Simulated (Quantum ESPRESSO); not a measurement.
**CuF3: zone-centre phonons under several settings**

```
CELL_PARAMETERS angstrom
1.94288 1.12172 5.82112
-1.94288 1.12172 5.82112
0.00000 -2.24344 5.82112
ATOMIC_POSITIONS crystal
Cu 0.00000 0.00000 0.00000
F 0.57757 0.57757 0.57757
F 0.42243 0.42243 0.42243
F 0.50000 0.50000 0.50000
```

The cell was built by a generator and needn't be a form met in nature.

All runs used Quantum ESPRESSO 7.5; potentials GBRV 1.5 LDA; given cell; no spin polarisation; cutoff 762 eV.

| level | k mesh (s: shifted) | occupations | pressure (GPa) | lowest optical mode without the field (cm⁻¹) | highest optical mode without the field (cm⁻¹) |
| --- | --- | --- | --- | --- | --- |
| LDA | 2 × 2 × 2 | smeared at first, fixed for the response | 19.3 | 440i | 1204 |
| LDA | 4 × 4 × 4 | fermi-dirac, width 0.05 eV | 19.0 | 445i | 1195 |
| LDA | 6 × 6 × 6 | fermi-dirac, width 0.05 eV | ? | ? | ? |

**Question.** What stands in the row left open?

**Answer.** Pressure 19.1 GPa; lowest optical mode without the field 445i cm⁻¹; highest optical mode without the field 1195 cm⁻¹.

Values marked i are imaginary: the cell is unstable against those modes at that level, or the meshes are too thin.

Caveats: some runs use coarse meshes; the atoms weren't relaxed first, which shifts the frequencies; some modes are imaginary; the cell is more than 3 GPa from zero pressure, which shifts response properties; the run has no spin polarisation.

For the row left open. Caveat: the atoms weren't relaxed first, which shifts the frequencies; the k mesh is coarse; some modes are imaginary; the cell is more than 3 GPa from zero pressure, which shifts response properties; the run has no spin polarisation.

Timing: 3 timed runs behind this (LDA phonon) took 5.2 to 32 min of wall time each, on 4 MPI ranks of Arm Neoverse V1. The hosts were shared with other jobs, which can slow a run.
